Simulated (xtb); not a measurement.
**C2H4GaN (SMILES [GaH2][C]1=NC1): GFN1-xTB (ALPB chcl3, reference state reference)**

Aim: the charge distribution of C2H4GaN. 

Program for the calculation: xtb 6.7.1.

1 further run of the same task is left out (set aside as unsound or not needed).

## 1. The molecule

C2H4GaN has 8 atoms, charge 0, and is taken as a singlet. As SMILES, `[GaH2][C]1=NC1`. Geometry: a GFN2-xTB relaxation, a rough one for these elements and not checked as a minimum.

Bond lengths: Ga1–C2 1.981 Å, C2–N3 1.269 Å, C2–C4 1.475 Å, N3–C4 1.475 Å, Ga1–H5 1.570 Å, Ga1–H6 1.561 Å, C4–H7 1.082 Å, C4–H8 1.083 Å. Some angles: Ga1–C2–N3 131.7°, Ga1–C2–C4 163.1°, N3–C2–C4 64.5°, C2–N3–C4 64.5°, C2–C4–N3 51.0°, C2–Ga1–H5 118.4°, C2–Ga1–H6 119.6°, C2–C4–H7 120.3°, C2–C4–H8 119.5°, N3–C4–H7 117.0°.

## 2. The charge distribution at GFN1-xTB (ALPB chcl3, reference state reference)

Input file .CHRG:

```
0
```

Input file .UHF:

```
0
```

Input file coord:

```
$coord
     -1.709446252336      2.921403205104     -0.393800027111  ga
      0.171360364981     -0.236215765578      0.319571584935  c
      1.764323898996     -0.794648732666      2.023594323294  n
      1.360224864506     -2.744430353533      0.074077264085  c
     -2.023556528772      3.771099659781     -3.219413014957  h
     -2.747775168773      4.537780445803      1.843692396230  h
      2.872459298476     -3.041060663315     -1.271143174991  h
      0.312390625662     -4.413908898333      0.623401751253  h
$end
```

On the command line:

```bash
xtb coord --alpb chcl3 reference --cma --molden --vfukui --gfn1 > out.txt
```

The program printed:

```text
* xtb version 6.7.1
   ID    Z sym.   atoms
    1   31 ga     1
    2    6 c      2, 4
    3    7 n      3
    4    1 h      5-8

           -------------------------------------------------
          |                Calculation Setup                |
           -------------------------------------------------

          program call               : xtb coord --alpb chcl3 reference --cma --molden --vfukui --gfn1
          coordinate file            : coord
          omp threads                :                     1

########################################################################
[WARNING] Please study the warnings concerning your input carefully
-1- prog_main_parseArguments: The use of '--gfn1' is discouraged, please use '--gfn 1' next time
########################################################################

           -------------------------------------------------
          |                 G F N 1 - x T B                 |
           -------------------------------------------------

      * Hamiltonian:
        H0-scaling (s, p, d)           1.850000    2.250000    2.000000
        zeta-weighting                 0.000000
      * Dispersion:
        s8                             2.400000
        a1                             0.630000
        a2                             5.000000
        s9                             0.000000
      * Repulsion:
        kExp                           1.500000
        rExp                           1.000000
      * Coulomb:
        alpha                          2.000000
        third order                    atomic
        anisotropic                    false
      * Halogen bond correction:
        rad-scale                      1.300000
        damping                        0.440000

      * Solvation model:               ALPB
        Solvent                        chcl3
        Parameter file                 internal GFN1-xTB/ALPB
        Dielectric constant                4.8100E+00
        Reference state                gsolv=reference [X=1]
        Free energy shift                  1.5075E-03 Eh       9.4596E-01 kcal/mol
        Temperature                        2.9815E+02 K
        Density                            1.4900E+00 kg/L
        Solvent mass                       1.1938E+02 g/mol
        Interaction kernel             P16
        Born radius scaling (c1)           1.4984E+00
        Born radii integrator          GBOBC
        Born offset                        0.0000E+00 a0       0.0000E+00 AA
        H-bond correction              false
        Ion screening                  false
        Surface tension                    1.0000E-05 Eh       1.5569E+01 dyn/cm
        Grid points                               230 per atom

          ...................................................
          :                      SETUP                      :
          :.................................................:
          :  # basis functions                  30          :
          :  # atomic orbitals                  29          :
          :  # shells                           17          :
          :  # electrons                        20          :
          :  # halogen bonds                     0          :
          :  max. iterations                   250          :
          :  Hamiltonian                  GFN1-xTB          :
          :  restarted?                      false          :
          :  GBSA solvation                   true          :
          :  PC potential                    false          :
          :  electronic temp.          300.0000000     K    :
          :  accuracy                    1.0000000          :
          :  -> integral cutoff          0.2500000E+02      :
          :  -> integral neglect         0.1000000E-07      :
          :  -> SCF convergence          0.1000000E-05 Eh   :
          :  -> wf. convergence          0.2000000E-04 e    :
          :  Broyden damping             0.4000000          :
          :  net charge                          0          :
          :  unpaired electrons                  0          :
          ...................................................

 iter      E             dE          RMSdq      gap      omega  full diag
   1    -10.9199878 -0.109200E+02  0.734E+00    3.83       0.0  T
   2    -10.9355379 -0.155501E-01  0.442E+00    3.74       1.0  T
   3    -10.9326368  0.290114E-02  0.112E+00    3.76       1.0  T
   4    -10.9374996 -0.486285E-02  0.212E-01    3.72       1.0  T
   5    -10.9376252 -0.125532E-03  0.178E-02    3.73       2.0  T
   6    -10.9376265 -0.138930E-05  0.489E-03    3.73       7.2  T
   7    -10.9376266 -0.401442E-07  0.971E-04    3.73      36.4  T
   8    -10.9376266 -0.179882E-08  0.208E-04    3.73     169.9  T
   9    -10.9376266 -0.666489E-11  0.805E-05    3.73     439.0  T
  10    -10.9376266 -0.406200E-10  0.214E-06    3.73   16546.1  T

   *** convergence criteria satisfied after 10 iterations ***

         #    Occupation            Energy/Eh            Energy/eV
      -------------------------------------------------------------
         1        2.0000           -0.7532286             -20.4964
       ...           ...                  ...                  ...
         4        2.0000           -0.5526390             -15.0381
         5        2.0000           -0.5500607             -14.9679
         6        2.0000           -0.5155610             -14.0291
         7        2.0000           -0.4664533             -12.6928
         8        2.0000           -0.4521908             -12.3047
         9        2.0000           -0.4384770             -11.9316
        10        2.0000           -0.4203931             -11.4395 (HOMO)
        11                         -0.2833188              -7.7095 (LUMO)
        12                         -0.1944362              -5.2909
        13                         -0.1779193              -4.8414
        14                         -0.1218809              -3.3165
        15                         -0.1110671              -3.0223
       ...                                ...                  ...
        29                          0.8730320              23.7564
      -------------------------------------------------------------
                  HL-Gap            0.1370743 Eh            3.7300 eV
             Fermi-level           -0.3518560 Eh           -9.5745 eV

 SCC (total)                   0 d,  0 h,  0 min,  0.008 sec
 SCC setup                      ...        0 min,  0.000 sec (  2.565%)
 Dispersion                     ...        0 min,  0.000 sec (  0.243%)
 classical contributions        ...        0 min,  0.000 sec (  0.076%)
 integral evaluation            ...        0 min,  0.001 sec ( 13.906%)
 iterations                     ...        0 min,  0.002 sec ( 21.502%)
 molecular gradient             ...        0 min,  0.005 sec ( 60.106%)
 printout                       ...        0 min,  0.000 sec (  1.450%)

         :::::::::::::::::::::::::::::::::::::::::::::::::::::
         ::                     SUMMARY                     ::
         :::::::::::::::::::::::::::::::::::::::::::::::::::::
         :: total energy             -10.817764039647 Eh    ::
         :: w/o Gsasa/hb/shift       -10.810617547259 Eh    ::
         :: gradient norm              0.017060782509 Eh/a0 ::
         :: HOMO-LUMO gap              3.729981834054 eV    ::
         ::.................................................::
         :: SCC energy               -10.937626590431 Eh    ::
         :: -> electrostatic           0.020708174951 Eh    ::
         :: -> Gsolv                  -0.012337609105 Eh    ::
         ::    -> Gelec               -0.005191116717 Eh    ::
         ::    -> Gsasa               -0.008653973896 Eh    ::
         ::    -> Ghb                  0.000000000000 Eh    ::
         ::    -> Gshift               0.001507481508 Eh    ::
         :: repulsion energy           0.121864812890 Eh    ::
         :: dispersion energy         -0.002002262106 Eh    ::
         :: halogen bond corr.         0.000000000000 Eh    ::
         :: add. restraining           0.000000000000 Eh    ::
         :: total charge              -0.000000000000 e     ::
         :::::::::::::::::::::::::::::::::::::::::::::::::::::

Fukui index Calculation

Run single point for reduced species

 iter      E             dE          RMSdq      gap      omega  full diag
   1    -11.1380784 -0.111381E+02  0.213E+00    2.42       0.0  T
   2    -11.1708158 -0.327374E-01  0.145E+00    1.54       1.0  T
   3    -11.1711075 -0.291704E-03  0.843E-01    1.66       1.0  T
   4    -11.1712068 -0.993167E-04  0.481E-01    1.65       1.0  T
   5    -11.1714926 -0.285782E-03  0.221E-01    1.72       1.0  T
   6    -11.1715389 -0.462891E-04  0.998E-02    1.72       1.0  T
   7    -11.1715522 -0.133224E-04  0.270E-02    1.74       1.3  T
   8    -11.1715540 -0.174952E-05  0.433E-03    1.74       8.2  T
   9    -11.1715540 -0.287017E-07  0.531E-04    1.74      66.5  T
  10    -11.1715540  0.213250E-09  0.565E-04    1.74      62.6  T
  11    -11.1715540 -0.475481E-09  0.256E-05    1.74    1381.0  T
  12    -11.1715540 -0.283151E-11  0.105E-05    1.74    3368.1  T
     SCC iter.                  ...        0 min,  0.002 sec
     gradient                   ...        0 min,  0.002 sec

Run single point for oxidized species

 iter      E             dE          RMSdq      gap      omega  full diag
   1    -10.4336013 -0.104336E+02  0.187E+00    3.73       0.0  T
   2    -10.4065193  0.270820E-01  0.245E+00    3.54       1.0  T
   3    -10.4573218 -0.508025E-01  0.960E-01    3.78       1.0  T
   4    -10.4238665  0.334553E-01  0.183E+00    3.65       1.0  T
   5    -10.4632703 -0.394039E-01  0.416E-01    3.76       1.0  T
   6    -10.4646652 -0.139481E-02  0.274E-01    3.76       1.0  T
   7    -10.4656876 -0.102240E-02  0.444E-02    3.77       1.0  T
   8    -10.4656612  0.264067E-04  0.639E-02    3.77       1.0  T
   9    -10.4657123 -0.511695E-04  0.174E-02    3.77       2.0  T
  10    -10.4657132 -0.925324E-06  0.159E-02    3.77       2.2  T
  11    -10.4657168 -0.352039E-05  0.246E-03    3.77      14.4  T
  12    -10.4657168 -0.743896E-07  0.998E-04    3.77      35.4  T
  13    -10.4657168 -0.549104E-08  0.768E-04    3.77      46.1  T
  14    -10.4657169 -0.804795E-08  0.131E-04    3.77     270.3  T
  15    -10.4657169 -0.216213E-09  0.435E-05    3.77     813.5  T
     SCC iter.                  ...        0 min,  0.002 sec
     gradient                   ...        0 min,  0.002 sec

Fukui functions:
     #        f(+)     f(-)     f(0)
     1ga      0.496    0.217    0.357
     2c       0.112    0.091    0.101
     3n       0.202    0.156    0.179
     4c       0.014    0.124    0.069
     5h       0.035    0.116    0.076
     6h       0.032    0.142    0.087
     7h       0.055    0.078    0.066
     8h       0.055    0.076    0.065

           -------------------------------------------------
          |                Property Printout                |
           -------------------------------------------------

    * Orbital Energies and Occupations

         #    Occupation            Energy/Eh            Energy/eV
      -------------------------------------------------------------
         1        2.0000           -0.7532286             -20.4964
         2        2.0000           -0.6154851             -16.7482
         3        2.0000           -0.5836738             -15.8826
         4        2.0000           -0.5526390             -15.0381
         5        2.0000           -0.5500607             -14.9679
         6        2.0000           -0.5155610             -14.0291
         7        2.0000           -0.4664533             -12.6928
         8        2.0000           -0.4521908             -12.3047
         9        2.0000           -0.4384770             -11.9316
        10        2.0000           -0.4203931             -11.4395 (HOMO)
        11                         -0.2833188              -7.7095 (LUMO)
        12                         -0.1944362              -5.2909
        13                         -0.1779193              -4.8414
        14                         -0.1218809              -3.3165
        15                         -0.1110671              -3.0223
        16                         -0.0974187              -2.6509
        17                         -0.0909914              -2.4760
        18                         -0.0668700              -1.8196
        19                         -0.0635143              -1.7283
        20                         -0.0502215              -1.3666
        21                         -0.0399582              -1.0873
       ...                                ...                  ...
        29                          0.8730320              23.7564
      -------------------------------------------------------------
                  HL-Gap            0.1370743 Eh            3.7300 eV
             Fermi-level           -0.3518560 Eh           -9.5745 eV

  Mulliken/CM5 charges         n(s)   n(p)   n(d)
     1      0.38657  0.27447   1.289  1.191  0.134
     2      0.06600  0.15517   1.168  2.766  0.000
     3     -0.33609 -0.50316   1.645  3.691  0.000
     4      0.04142 -0.00211   0.979  2.979  0.000
     5     -0.10873 -0.05425   1.109  0.000  0.000
     6     -0.09687 -0.04093   1.097  0.000  0.000
     7      0.02379  0.08538   0.976  0.000  0.000
     8      0.02391  0.08544   0.976  0.000  0.000

Wiberg/Mayer (AO) data.
largest (>0.10) Wiberg bond orders for each atom

 ---------------------------------------------------------------------------
     #   Z sym  total        # sym  WBO       # sym  WBO       # sym  WBO
 ---------------------------------------------------------------------------
     1  31      2.821 --     6      0.879     5      0.876     2      0.862
                             3      0.143
     2   6      3.776 --     3      1.886     4      0.926     1      0.862
     3   7      3.023 --     2      1.886     4      0.943     1      0.143
     4   6      3.889 --     7      0.976     8      0.976     3      0.943
                             2      0.926
     5   1      0.991 --     1      0.876
     6   1      0.993 --     1      0.879
     7   1      1.015 --     4      0.976
     8   1      1.015 --     4      0.976
 ---------------------------------------------------------------------------

Topologies differ in total number of bonds
Writing topology from bond orders to xtbtopo.mol

MOs/occ written to file <molden.input>

 dipole moment from electron density (au)
     X       Y       Z
   0.5345   0.8916   0.1487  total (Debye):    2.669

           -------------------------------------------------
          | TOTAL ENERGY              -10.817764039647 Eh   |
          | GRADIENT NORM               0.017060782509 Eh/α |
          | HOMO-LUMO GAP               3.729981834054 eV   |
           -------------------------------------------------

------------------------------------------------------------------------
------------------------------------------------------------------------
 total:
 * wall-time:     0 d,  0 h,  0 min,  0.025 sec
 *  cpu-time:     0 d,  0 h,  0 min,  0.022 sec
 * ratio c/w:     0.861 speedup
 SCF:
 * wall-time:     0 d,  0 h,  0 min,  0.008 sec
 *  cpu-time:     0 d,  0 h,  0 min,  0.005 sec
 * ratio c/w:     0.637 speedup
```

Standard error:

```text
normal termination of xtb
```

It took 0.038 s on 1 thread of Arm Neoverse V1, shared host.

Atomic charges (e):

| atom | Mulliken |
| --- | --- |
| Ga1 | +0.387 |
| C2 | +0.066 |
| N3 | -0.336 |
| C4 | +0.041 |
| H5 | -0.109 |
| H6 | -0.097 |
| H7 | +0.024 |
| H8 | +0.024 |

## 3. Summary of results

Level: GFN1-xTB (ALPB chcl3, reference state reference).

```
                  quantity         value
              total energy  -10.81776 Eh
             dipole moment        2.67 D
               HOMO energy     -11.44 eV
               LUMO energy      -7.71 eV
             HOMO–LUMO gap       3.73 eV
         dispersion energy  -5.26 kJ/mol
solvent term in the energy  -32.4 kJ/mol
```

**Reading.** Mulliken charges run from -0.34 on N3 to +0.39 on Ga1.
